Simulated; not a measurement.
# Nb3OsC2: what a guessed cell relaxes into, part 2 of 3

Where does this trial cell of Nb3OsC2 go when cell and atoms are let free?

DFT PBE, scalar-relativistic, plane waves, PAW.

## (4) Spin check on a coarse mesh

The input, input.yaml:

```yaml
crystal:
  lattice:
    - [4.2276806579, 0.0, 0.0]
    - [0.0, 4.2276806579, 0.0]
    - [0.0, 0.0, 6.5891003824]
  atoms:
    - { symbol: Nb, position: [0.5, 0.0, 0.5626005693], spin: 1.0 }
    - { symbol: Nb, position: [0.0, 0.5, 0.5626005693], spin: 1.0 }
    - { symbol: Nb, position: [0.5, 0.5, 0.211128131], spin: 1.0 }
    - { symbol: Os, position: [0.5, 0.5, 0.8268278091], spin: 1.0 }
    - { symbol: C, position: [0.5, 0.5, 0.5171736646] }
    - { symbol: C, position: [0.0, 0.0, 0.4673860666] }
basis:
  ecutwfc: 420
kpoints:
  mp_grid: { grid: [4, 4, 4] }
hamiltonian:
  xc: pbe
scf:
  occupations: { method: gaussian, width: 0.1 }
  lower_state_search: "off"
output:
  forces: true
  stress: true
  eigenvalues: true
  populations: true
magnetization:
  spin_polarized: true
```

Command:

```sh
$ dft run input.yaml --threads 1 --pin off --max-ram 2560MiB --backend cpu --events-out ev --progress --plain --runs-dir out
```

What it wrote (excerpt; [...] marks lines left out):

```text
[...]
SCF converged after 20 iterations
Magnetization: 0.0000 μB (31.5000 up, 31.5000 down)
Absolute magnetization: 0.0000 μB (∫|ρ↑−ρ↓|, with the PAW one-centre terms)
Spin contamination: 0.0000 ħ² per cell (⟨S²⟩ above its minimum at these occupations)
[...]
        0.000000       0.137674       0.000000
       -0.000000       0.000000       0.170395
  P = ⅓ Tr σ = 0.1486 GPa (1.486 kbar)
--- Band table (eV; the first three rows and the last of 36) ---
[...]
--- Löwdin populations: 6 sites ---
  site symbol       q [e]    m [muB]
     0     Nb     12.6068    -0.0000
     1     Nb     12.6068    -0.0000
     2     Nb     12.6052     0.0000
     3     Os     15.7455     0.0000
     4      C      4.5629     0.0000
     5      C      4.6007    -0.0000
  spilling = 0.004320 (of n_electrons = 63.000000)
```

Wall time 53 s (1 thread of Intel Xeon at 2.50GHz (Skylake/Cascade Lake), shared host); peak memory 0.45 GiB.

Site by site:

| atom | Löwdin electrons |
| --- | --- |
| Nb1 | 12.61 |
| Nb2 | 12.61 |
| Nb3 | 12.61 |
| Os4 | 15.75 |
| C5 | 4.56 |
| C6 | 4.60 |

The Löwdin counts miss 0.27 of the 63 electrons, which the atomic orbitals do not span, so they are no charges.

The same cell is solved with trial moments on Nb and Os. The largest site moment that stays is 0.00 μB and the cell's total 0.00 μB. The workflow keeps spin only above 0.25 μB on a site, so the next run goes without spin.

(Part 2 of 3 ends here.)
